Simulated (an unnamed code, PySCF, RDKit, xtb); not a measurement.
# C4H8F2Se: which of the isomers drawn lies lowest?, part 2 of 2

A sample of isomers of C4H8F2Se is drawn. Aim: find which of them has the lowest free energy at 298.15 K, then its properties. The sample is small against all isomers, and the most stable one of this formula need not be in it.

xtb, the unnamed code and PySCF; isolated molecules.

## (11) c134b at CCSD(T)/def2-SVP

Contents of input.yaml:

```yaml
crystal:
  periodic: [false, false, false]
  atoms:
    - symbol: C
      position_ang: [-2.988367, 2.312495, 0.360776]
    - symbol: C
      position_ang: [-1.766472, 2.558896, -0.513084]
    - symbol: C
      position_ang: [-0.844512, 1.367351, -0.634807]
    - symbol: C
      position_ang: [-0.075434, -1.275173, -1.421756]
    - symbol: F
      position_ang: [-0.400876, 0.989397, 0.601530]
    - symbol: F
      position_ang: [0.276403, 1.725505, -1.325331]
    - symbol: Se
      position_ang: [-1.686402, -0.180684, -1.527734]
    - symbol: H
      position_ang: [-2.686055, 1.975374, 1.363448]
    - symbol: H
      position_ang: [-3.574071, 3.237018, 0.470273]
    - symbol: H
      position_ang: [-3.648683, 1.542810, -0.067952]
    - symbol: H
      position_ang: [-2.047783, 2.867784, -1.532856]
    - symbol: H
      position_ang: [-1.139609, 3.365978, -0.094730]
    - symbol: H
      position_ang: [0.732881, -0.797992, -1.990587]
    - symbol: H
      position_ang: [-0.321109, -2.250719, -1.861800]
    - symbol: H
      position_ang: [0.210702, -1.400207, -0.369353]
basis:
  gaussian:
    orbitals: def2-SVP
correlation:
  method: ccsd_t
  frozen_orbitals: {F: 1, C: 1, H: 0, Se: 9}
```

Run with:

```sh
$ dft run input.yaml --threads 4 --pin off --max-ram 7830MiB --events-out events.jsonl --progress --plain --runs-dir runs
```

Standard output, cut to the lines that bear on the results:

```text
Warning: RAYON_NUM_THREADS=4 ignored (pool sized by the plan → 4); use --threads N
Functional definition: HF
  name "HF"
[...]
1568 factors; integrals over basis functions are off by at most 1.3e-3 eV
[...]
mean field -74947.56030825 eV, -2754.2720400473 hartree, gradient 2.6e-6 eV, S^2 0.000000; 0 other end points of the search recorded, 0 dependent functions left out
15 core orbitals not correlated: weight in the atoms' cores, before any rotation towards them, 1.000 or more for the frozen orbitals, at most 0.000 for the correlated occupied ones
reference -74947.56030825 eV, -2754.2720400473 hartree; 27, 27 occupied and 114, 114 virtual orbitals, 1568 factors
second order -31.92520049 eV of doubles, -0.00000000 eV of singles
cycle   1  -32.47831504 eV  change   -5.5e-1 eV  update   1.2e-1
[...]
cycle   9  -33.40424061 eV  change   -4.0e-6 eV  update   2.2e-5
perturbative correction -0.89546847 eV, -0.0329078592 hartree
Total energy: -74981.86001733 eV, -2755.5325311066 hartree
```

Run time: 34 s. Hardware: 4 threads of Intel Xeon Platinum 8375C at 2.90GHz (Ice Lake), shared host; peak memory 1.7 GiB.

## (12) Putting it together

Energies in kcal/mol from c717a; G adds the thermal terms to the CCSD(T)/def2-SVP + MP2/def2-TZVPP - MP2/def2-SVP energy. The columns left of the relaxed level are at the tight-binding geometries.

```csv
label,SMILES,spin,GFN2-xTB,HF/STO-3G,r2SCAN-D4/def2-SVP,"r2SCAN-D4/def2-SVP, relaxed",HF/def2-SVP,MP2/def2-SVP,CCSD(T)/def2-SVP + MP2/def2-TZVPP - MP2/def2-SVP,G,share at equilibrium,T1
c717a,CCC(F)(F)C[SeH],singlet,0.0,0.0,0.0,0.0,0.0,0.0,0.0,0.0,100.0 %,0.009
c511c,CC[C@H]([SeH])C(F)F,singlet,4.1,7.5,6.6,6.6,6.5,5.3,5.1,5.2,< 0.1 %,0.009
c785b,C[Se][C@H](C)C(F)F,singlet,7.0,3.1,8.1,8.6,8.9,8.5,5.0,5.7,< 0.1 %,0.009
c134b,CCC(F)(F)[Se]C,singlet,1.1,-2.6,5.9,5.9,10.3,8.2,5.1,6.0,< 0.1 %,0.010
c842c,CC[Se]CC(F)F,singlet,7.4,2.5,8.5,8.7,7.9,9.0,5.2,6.2,< 0.1 %,0.009
```

Lowest found: c717a, `CCC(F)(F)C[SeH]`, a singlet. Bond lengths: C1–C2 1.523 Å, C2–C3 1.513 Å, C3–C4 1.519 Å, C3–F5 1.375 Å, C3–F6 1.377 Å, C4–Se7 1.958 Å, C1–H8 1.100 Å, C1–H9 1.100 Å, C1–H10 1.100 Å, C2–H11 1.102 Å, C2–H12 1.103 Å, C4–H13 1.100 Å, C4–H14 1.100 Å, Se7–H15 1.471 Å. Some angles: C1–C2–C3 112.4°, C2–C3–C4 117.4°, C2–C3–F5 109.5°, C2–C3–F6 109.0°, C4–C3–F5 108.4°, C4–C3–F6 106.3°, F5–C3–F6 105.6°, C3–C4–Se7 115.1°, C1–C2–H11 111.3°, C1–C2–H12 111.0°.

```xyz
15

C    -1.9564   -1.8982    0.4198
C    -1.3683   -0.5028    0.5824
C     0.1331   -0.4856    0.3957
C     0.8398    0.8519    0.5383
F     0.4487   -1.0134   -0.8338
F     0.7102   -1.3276    1.3207
Se    0.3429    2.1985   -0.7937
H    -1.7560   -2.2896   -0.5883
H    -1.5184   -2.5964    1.1485
H    -3.0456   -1.8806    0.5711
H    -1.8023    0.2025   -0.1441
H    -1.5777   -0.0999    1.5880
H     1.9231    0.6686    0.4944
H     0.6034    1.2906    1.5185
H     0.8093    1.3834   -1.9254
```

## (13) Density, orbitals and dipole (PBE0/def2-SVPD)

Contents of input.yaml:

```yaml
crystal:
  periodic: [false, false, false]
  atoms:
    - symbol: C
      position_ang: [-1.956444, -1.898233, 0.419757]
    - symbol: C
      position_ang: [-1.368308, -0.502839, 0.582444]
    - symbol: C
      position_ang: [0.133130, -0.485578, 0.395731]
    - symbol: C
      position_ang: [0.839777, 0.851941, 0.538278]
    - symbol: F
      position_ang: [0.448688, -1.013361, -0.833815]
    - symbol: F
      position_ang: [0.710241, -1.327564, 1.320655]
    - symbol: Se
      position_ang: [0.342917, 2.198503, -0.793653]
    - symbol: H
      position_ang: [-1.755996, -2.289643, -0.588349]
    - symbol: H
      position_ang: [-1.518440, -2.596371, 1.148451]
    - symbol: H
      position_ang: [-3.045560, -1.880640, 0.571061]
    - symbol: H
      position_ang: [-1.802292, 0.202477, -0.144141]
    - symbol: H
      position_ang: [-1.577718, -0.099871, 1.588025]
    - symbol: H
      position_ang: [1.923108, 0.668597, 0.494433]
    - symbol: H
      position_ang: [0.603350, 1.290592, 1.518473]
    - symbol: H
      position_ang: [0.809311, 1.383399, -1.925374]
basis:
  gaussian:
    orbitals: def2-SVPD
output:
  forces: true
  orbitals: {seedname: orbitals}
hamiltonian:
  xc: {name: PBE0}
```

Run with:

```sh
$ dft run input.yaml --threads 4 --pin off --max-ram 7830MiB --events-out events.jsonl --progress --plain --runs-dir runs
```

Standard output, cut to the lines that bear on the results:

```text
Warning: RAYON_NUM_THREADS=4 ignored (pool sized by the plan → 4); use --threads N
Functional definition: PBE0
  name "PBE0"
[...]
2032 factors; their error is unknown
[...]
mean field -75029.85630561 eV, -2757.2963621681 hartree, gradient 1.0e-5 eV, S^2 0.000000; 0 other end points of the search recorded, 0 dependent functions left out
[...]
reference -75029.85635704 eV, -2757.2963640579 hartree; 42, 42 occupied and 189, 189 virtual orbitals, 2032 factors
[...]
Atom 10 at    -1.802292     0.202477    -0.144141 Å, force     0.048885    -0.052011     0.060943 eV/Å
Atom 11 at    -1.577718    -0.099871     1.588025 Å, force     0.021446    -0.033074    -0.084202 eV/Å
Atom 12 at     1.923108     0.668597     0.494433 Å, force    -0.100253     0.044773    -0.006663 eV/Å
Atom 13 at     0.603350     1.290592     1.518473 Å, force     0.001157    -0.043695    -0.064813 eV/Å
Atom 14 at     0.809311     1.383399    -1.925374 Å, force    -0.004720     0.050199    -0.023059 eV/Å
Dipole moment:    -0.192179     0.147284     0.129995 e Å
```

Run time: 5.4 s. Hardware: 4 threads of Intel Xeon Platinum 8375C at 2.90GHz (Ice Lake), shared host; peak memory 1 GiB.

## (14) Electronic excitations (TD-PBE0/def2-SVPD)

An in-house driver calls PySCF's response routines at TD-PBE0/def2-SVPD; it has no typed input.

Standard output:

```text
coarse grid: 58432 points
cycle   1  E = -2757.2110064698  dE = -2.846e-01  |g| = 6.745e-01  |ddm| = 4.893e+00
cycle   2  E = -2757.1416481072  dE =  6.936e-02  |g| = 9.550e-01  |ddm| = 1.653e+00
cycle   3  E = -2757.2951597019  dE = -1.535e-01  |g| = 8.087e-02  |ddm| = 9.304e-01
cycle   4  E = -2757.2962763594  dE = -1.117e-03  |g| = 3.114e-02  |ddm| = 1.343e-01
cycle   5  E = -2757.2965080250  dE = -2.317e-04  |g| = 6.096e-03  |ddm| = 4.936e-02
cycle   6  E = -2757.2965173595  dE = -9.335e-06  |g| = 2.122e-03  |ddm| = 1.150e-02
final grid: 124096 points
cycle   7  E = -2757.2964358745  dE =  9.764e-07  |g| = 2.978e-03  |ddm| = 1.237e-02
cycle   8  E = -2757.2964335515  dE =  2.323e-06  |g| = 4.241e-03  |ddm| = 1.045e-02
cycle   9  E = -2757.2964381930  dE = -4.642e-06  |g| = 1.934e-04  |ddm| = 6.107e-03
cycle  10  E = -2757.2964382010  dE = -7.970e-09  |g| = 3.000e-05  |ddm| = 2.636e-04
cycle  11  E = -2757.2964382012  dE = -1.792e-10  |g| = 5.666e-06  |ddm| = 4.890e-05
converged SCF energy = -2757.2964382012

Static polarisability (au): isotropic 79.010, principal 69.693 74.825 92.512

Singlet excitations
state   eV       nm        f      main configurations
  1   4.9776    249.1   0.00095   H->L 0.97
  2   5.7085    217.2   0.03740   H->L+1 0.99
  3   6.6913    185.3   0.01608   H->L+3 0.68, H->L+2 0.29
  4   6.8964    179.8   0.01671   H->L+2 0.58, H->L+3 0.23, H->L+4 0.17
  5   7.0746    175.3   0.02060   H->L+4 0.80, H->L+2 0.10
  6   7.4853    165.6   0.08052   H->L+5 0.83, H->L+6 0.15
  7   7.7124    160.8   0.02238   H->L+6 0.64, H->L+5 0.10
  8   7.9159    156.6   0.01975   H->L+8 0.45, H-1->L 0.23, H->L+6 0.11

Triplet excitations (Tamm-Dancoff, eV): 4.4699 5.2191 6.4859
```

The roots found:

```csv
excited state,energy (eV),strength
1,4.978,0.0009
2,5.708,0.0374
3,6.691,0.0161
4,6.896,0.0167
5,7.075,0.0206
6,7.485,0.0805
7,7.712,0.0224
8,7.916,0.0198
```

## (15) NMR shieldings (GIAO PBE0/pcSseg-1)

An in-house driver calls PySCF's response routines at GIAO PBE0/pcSseg-1; it has no typed input.

Standard output:

```text
coarse grid: 58432 points
cycle   1  E = -2757.4397900952  dE = -3.495e-01  |g| = 9.601e-01  |ddm| = 3.377e+00
cycle   2  E = -2757.3673837339  dE =  7.241e-02  |g| = 1.085e+00  |ddm| = 9.896e-01
cycle   3  E = -2757.5338525910  dE = -1.665e-01  |g| = 1.940e-01  |ddm| = 6.795e-01
cycle   4  E = -2757.5390061313  dE = -5.154e-03  |g| = 5.238e-02  |ddm| = 1.278e-01
cycle   5  E = -2757.5394501969  dE = -4.441e-04  |g| = 1.102e-02  |ddm| = 4.614e-02
cycle   6  E = -2757.5394820920  dE = -3.190e-05  |g| = 2.460e-03  |ddm| = 1.276e-02
cycle   7  E = -2757.5394834869  dE = -1.395e-06  |g| = 8.864e-04  |ddm| = 2.852e-03
final grid: 124096 points
cycle   8  E = -2757.5394276809  dE =  5.526e-08  |g| = 1.121e-03  |ddm| = 2.178e-03
cycle   9  E = -2757.5394274467  dE =  2.342e-07  |g| = 1.487e-03  |ddm| = 2.087e-03
cycle  10  E = -2757.5394279745  dE = -5.278e-07  |g| = 9.675e-05  |ddm| = 1.252e-03
cycle  11  E = -2757.5394279766  dE = -2.122e-09  |g| = 1.171e-05  |ddm| = 9.242e-05
cycle  12  E = -2757.5394279766  dE = -1.182e-11  |g| = 4.653e-06  |ddm| = 1.294e-05
converged SCF energy = -2757.5394279766

GIAO shielding tensors (ppm)
atom      isotropic    diamagn.    paramagn.     s11        s22        s33       span
  0 C      177.357     243.603     -66.246    170.580    174.816    186.675     16.095
  1 C      154.833     250.822     -95.989    140.865    152.458    171.175     30.310
  2 C       55.722     241.909    -186.188     41.209     53.901     72.055     30.846
  3 C      150.178     248.340     -98.161    127.086    148.124    175.326     48.240
  4 F      305.671     477.765    -172.094    197.393    341.835    377.786    180.393
  5 F      290.150     475.896    -185.747    182.014    330.534    357.901    175.887
  6 Se    1852.093    2998.771   -1146.678   1483.705   1720.051   2352.522    868.817
  7 H       29.990      28.355       1.635     24.705     29.149     36.116     11.410
  8 H       29.928      27.628       2.300     24.678     28.808     36.299     11.621
  9 H       30.340      26.328       4.012     25.516     27.489     38.016     12.500
 10 H       28.648      30.915      -2.267     22.131     30.090     33.722     11.590
 11 H       30.004      30.835      -0.830     25.071     30.102     34.841      9.770
 12 H       28.050      29.506      -1.456     21.090     28.199     34.859     13.769
 13 H       29.325      30.023      -0.698     23.570     28.463     35.942     12.372
 14 H       28.927      29.611      -0.684     19.298     26.663     40.820     21.522
```

Isotropic shieldings, averaged over atoms that the bond graph makes equivalent (absolute, not shifts; non-relativistic, which misses 10 ppm and more beside bromine and heavier atoms):

```csv
atoms,shielding (ppm)
C1,177.4
C2,154.8
C3,55.7
C4,150.2
"F5, F6",297.9
Se7,1852.1
"H8, H9, H10",30.09
"H11, H12",29.33
"H13, H14",28.69
H15,28.93
```

## (16) The cation at the same geometry (PBE0/def2-SVPD)

Contents of input.yaml:

```yaml
crystal:
  periodic: [false, false, false]
  atoms:
    - {symbol: C, position_ang: [-1.956444, -1.898233, 0.419757]}
    - {symbol: C, position_ang: [-1.368308, -0.502839, 0.582444]}
    - {symbol: C, position_ang: [0.133130, -0.485578, 0.395731]}
    - {symbol: C, position_ang: [0.839777, 0.851941, 0.538278]}
    - {symbol: F, position_ang: [0.448688, -1.013361, -0.833815]}
    - {symbol: F, position_ang: [0.710241, -1.327564, 1.320655]}
    - {symbol: Se, position_ang: [0.342917, 2.198503, -0.793653]}
    - {symbol: H, position_ang: [-1.755996, -2.289643, -0.588349]}
    - {symbol: H, position_ang: [-1.518440, -2.596371, 1.148451]}
    - {symbol: H, position_ang: [-3.045560, -1.880640, 0.571061]}
    - {symbol: H, position_ang: [-1.802292, 0.202477, -0.144141]}
    - {symbol: H, position_ang: [-1.577718, -0.099871, 1.588025]}
    - {symbol: H, position_ang: [1.923108, 0.668597, 0.494433]}
    - {symbol: H, position_ang: [0.603350, 1.290592, 1.518473]}
    - {symbol: H, position_ang: [0.809311, 1.383399, -1.925374]}
basis:
  gaussian: {orbitals: def2-SVPD}
total_charge: 1
hamiltonian: {xc: {name: PBE0}}
magnetization: {spin_polarized: true, initial_magnetization: 1}
```

Run with:

```sh
$ dft run input.yaml --threads 4 --pin off --max-ram 7830MiB --events-out events.jsonl --progress --plain --runs-dir runs
```

Standard output, cut to the lines that bear on the results:

```text
Warning: RAYON_NUM_THREADS=4 ignored (pool sized by the plan → 4); use --threads N
[... 2 set-up lines as earlier in the session ...]
[...]
2032 factors; their error is unknown
[...]
mean field -75020.73598707 eV, -2756.9611966436 hartree, gradient 4.2e-5 eV, S^2 0.754046; 0 other end points of the search recorded, 0 dependent functions left out
reference -75020.73604580 eV, -2756.9611988019 hartree; 42, 41 occupied and 189, 190 virtual orbitals, 2032 factors
Total energy: -75020.73604580 eV, -2756.9611988019 hartree
```

It took 6.9 s on 4 threads of Intel Xeon Platinum 8375C at 2.90GHz (Ice Lake), shared host; peak memory 1.2 GiB.

Difference from the parent: 9.12 eV.

## (17) The anion at the same geometry (PBE0/def2-SVPD)

Edit input.yaml of step 16 so:

```diff
@@ -19,5 +19,11 @@
 basis:
-  gaussian: {orbitals: def2-SVPD}
-total_charge: 1
-hamiltonian: {xc: {name: PBE0}}
-magnetization: {spin_polarized: true, initial_magnetization: 1}
+  gaussian:
+    orbitals: def2-SVPD
+magnetization:
+  spin_polarized: true
+  initial_magnetization: 1
+scf:
+  lower_state_search: off
+total_charge: -1
+hamiltonian:
+  xc: {name: PBE0}
```

Run with:

```sh
$ dft run input.yaml --threads 4 --pin off --max-ram 7830MiB --events-out events.jsonl --progress --plain --runs-dir runs
```

Standard output, cut to the lines that bear on the results:

```text
Warning: RAYON_NUM_THREADS=4 ignored (pool sized by the plan → 4); use --threads N
[... 2 set-up lines as earlier in the session ...]
[...]
2032 factors; their error is unknown
[...]
mean field -75028.83742003 eV, -2757.2589188136 hartree, gradient 1.3e-6 eV, S^2 0.750855; 0 other end points of the search recorded, 0 dependent functions left out
reference -75028.83746417 eV, -2757.2589204355 hartree; 43, 42 occupied and 188, 189 virtual orbitals, 2032 factors
Total energy: -75028.83746417 eV, -2757.2589204355 hartree
Checks for a lower state left out: stability, starts, cluster_reference, orbital_swaps, neighbouring_geometries, increment
```

It took 7.2 s on 4 threads of Intel Xeon Platinum 8375C at 2.90GHz (Ice Lake), shared host; peak memory 1.1 GiB.

Parent less the species with the added electron: -1.02 eV. The extra electron isn't bound at this geometry, so the number measures the basis, not the molecule.

## (18) The triplet at the same geometry (PBE0/def2-SVPD)

Contents of input.yaml:

```yaml
crystal:
  periodic: [false, false, false]
  atoms:
    - symbol: C
      position_ang: [-1.956444, -1.898233, 0.419757]
    - symbol: C
      position_ang: [-1.368308, -0.502839, 0.582444]
    - symbol: C
      position_ang: [0.133130, -0.485578, 0.395731]
    - symbol: C
      position_ang: [0.839777, 0.851941, 0.538278]
    - symbol: F
      position_ang: [0.448688, -1.013361, -0.833815]
    - symbol: F
      position_ang: [0.710241, -1.327564, 1.320655]
    - symbol: Se
      position_ang: [0.342917, 2.198503, -0.793653]
    - symbol: H
      position_ang: [-1.755996, -2.289643, -0.588349]
    - symbol: H
      position_ang: [-1.518440, -2.596371, 1.148451]
    - symbol: H
      position_ang: [-3.045560, -1.880640, 0.571061]
    - symbol: H
      position_ang: [-1.802292, 0.202477, -0.144141]
    - symbol: H
      position_ang: [-1.577718, -0.099871, 1.588025]
    - symbol: H
      position_ang: [1.923108, 0.668597, 0.494433]
    - symbol: H
      position_ang: [0.603350, 1.290592, 1.518473]
    - symbol: H
      position_ang: [0.809311, 1.383399, -1.925374]
basis:
  gaussian: {orbitals: def2-SVPD}
hamiltonian: {xc: {name: PBE0}}
magnetization: {spin_polarized: true, initial_magnetization: 2}
```

Run with:

```sh
$ dft run input.yaml --threads 4 --pin off --max-ram 7830MiB --events-out events.jsonl --progress --plain --runs-dir runs
```

Standard output, cut to the lines that bear on the results:

```text
Warning: RAYON_NUM_THREADS=4 ignored (pool sized by the plan → 4); use --threads N
[... 2 set-up lines as earlier in the session ...]
[...]
2032 factors; their error is unknown
[...]
mean field -75025.29918832 eV, -2757.1288911966 hartree, gradient 2.7e-5 eV, S^2 2.004114; 2 other end points of the search recorded, 0 dependent functions left out
reference -75025.29924148 eV, -2757.1288931502 hartree; 43, 41 occupied and 188, 190 virtual orbitals, 2032 factors
Total energy: -75025.29924148 eV, -2757.1288931502 hartree
```

Run time: 11 s. Hardware: 4 threads of Intel Xeon Platinum 8375C at 2.90GHz (Ice Lake), shared host; peak memory 1.3 GiB.

It lies 4.56 eV above the singlet.

## (19) Results

The summary covers parts 1 to 2.

| quantity | value |
| --- | --- |
| lowest structure found | CCC(F)(F)C[SeH], singlet |
| next finalist | CC[C@H]([SeH])C(F)F, singlet, 5.2 kcal/mol higher in G |
| share at equilibrium, among the finalists | 100.0 % |
| funnel | 42 starts, 42 minima at GFN2-xTB, 18 screening runs, 6 relaxed, 5 ranked |
| dipole moment (PBE0/def2-SVPD) | 1.32 D |
| HOMO energy (PBE0/def2-SVPD) | -6.90 eV |
| LUMO energy (PBE0/def2-SVPD) | -0.29 eV |
| HOMO–LUMO gap (PBE0/def2-SVPD) | 6.61 eV |
| lowest excitation (TD-PBE0/def2-SVPD) | 4.98 eV (f = 0.001) |
| strongest of the states computed, same level | 7.49 eV (f = 0.081) |
| lowest triplet excitation, same level, Tamm-Dancoff | 4.47 eV |
| vertical ionisation energy | 9.12 eV |
| vertical electron affinity | -1.02 eV (unbound: the value depends on the basis) |
| vertical triplet less singlet | +4.56 eV |

**Reading.** `CCC(F)(F)C[SeH]` comes out lowest. Among the finalists first place is clear (5.2 kcal/mol); structures outside the list aren't covered. GFN2-xTB, r2SCAN-D4/def2-SVP, r2SCAN-D4/def2-SVP, relaxed, HF/def2-SVP and MP2/def2-SVP already put its bonding pattern lowest among the structures in one piece; HF/STO-3G favours the singlet CCC(F)(F)[Se]C. 26 minima inside the window were never screened. Lowest found is not proven lowest: the search is finite, and each finalist counts with one conformer. Only 11 drawn patterns were tried, so whole families of isomers are missing, and the result ranks this sample alone.
